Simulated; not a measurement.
# Cs2RbRuF6: the cost of one run

Method: DFT PBE, scalar-relativistic, plane waves, PAW.

## 1. The starting structure

Symmetry: Fm-3m, No. 225, cubic system. The conventional cell has a = 9.448 Å, b = 9.448 Å, c = 9.448 Å, α = 90.00°, β = 90.00°, γ = 90.00°. Cs (site symmetry -43m) is surrounded by 12 F at 3.36 Å. Around Rb (site symmetry m-3m) lie 6 F at 2.69 Å. Ru (site symmetry m-3m) is surrounded by 6 F at 2.03 Å. F (site symmetry 4mm) is surrounded by 1 Ru at 2.03 Å and 1 Rb at 2.69 Å.

As a file:

```
Cs Rb Ru F
1.0
     0.00000    4.72377    4.72377
     4.72377    0.00000    4.72377
     4.72377    4.72377    0.00000
Cs Rb Ru F
2 1 1 6
Cartesian
  7.0857 7.0857 7.0857
  2.3619 2.3619 2.3619
  4.7238 4.7238 4.7238
  0.0000 0.0000 0.0000
  2.0332 4.7238 4.7238
  4.7238 4.7238 2.0332
  7.4143 4.7238 4.7238
  4.7238 2.0332 4.7238
  4.7238 7.4143 4.7238
  4.7238 4.7238 7.4143
```

(A quick probe on a coarse mesh, which set the mesh and smearing, is not shown.)

## 3. Relaxing cell and atoms

The input, input.yaml:

```yaml
crystal:
  lattice:
    - [0.0, 4.723774, 4.723774]
    - [4.723774, 0.0, 4.723774]
    - [4.723774, 4.723774, 0.0]
  atoms:
    - { symbol: Cs, position: [0.75, 0.75, 0.75] }
    - { symbol: Cs, position: [0.25, 0.25, 0.25] }
    - { symbol: Rb, position: [0.5, 0.5, 0.5] }
    - { symbol: Ru, position: [0.0, 0.0, 0.0], spin: 0.7 }
    - { symbol: F, position: [0.784787, 0.215213, 0.215213] }
    - { symbol: F, position: [0.215213, 0.215213, 0.784787] }
    - { symbol: F, position: [0.215213, 0.784787, 0.784787] }
    - { symbol: F, position: [0.215213, 0.784787, 0.215213] }
    - { symbol: F, position: [0.784787, 0.215213, 0.784787] }
    - { symbol: F, position: [0.784787, 0.784787, 0.215213] }
basis:
  ecutwfc: 420
kpoints:
  mp_grid: { grid: [8, 8, 8] }
hamiltonian:
  xc: pbe
scf:
  occupations: { method: gaussian, width: 0.1 }
output:
  forces: true
  stress: true
  eigenvalues: true
  populations: true
magnetization:
  spin_polarized: true
relax:
  adjacent_minimum: "off"
  f_tol: 0.01
  max_steps: 80
  cell: { stress_tol: 0.05 }
```

Run with:

```console
$ dft run input.yaml --threads 1 --pin off --max-ram 2560MiB --backend cpu --events-out ev --progress --plain --runs-dir out
```

Q: Estimate wall time and peak memory on 1 thread of Arm Neoverse V1, shared host.

About 3.5 min, with a peak of 0.82 GiB.
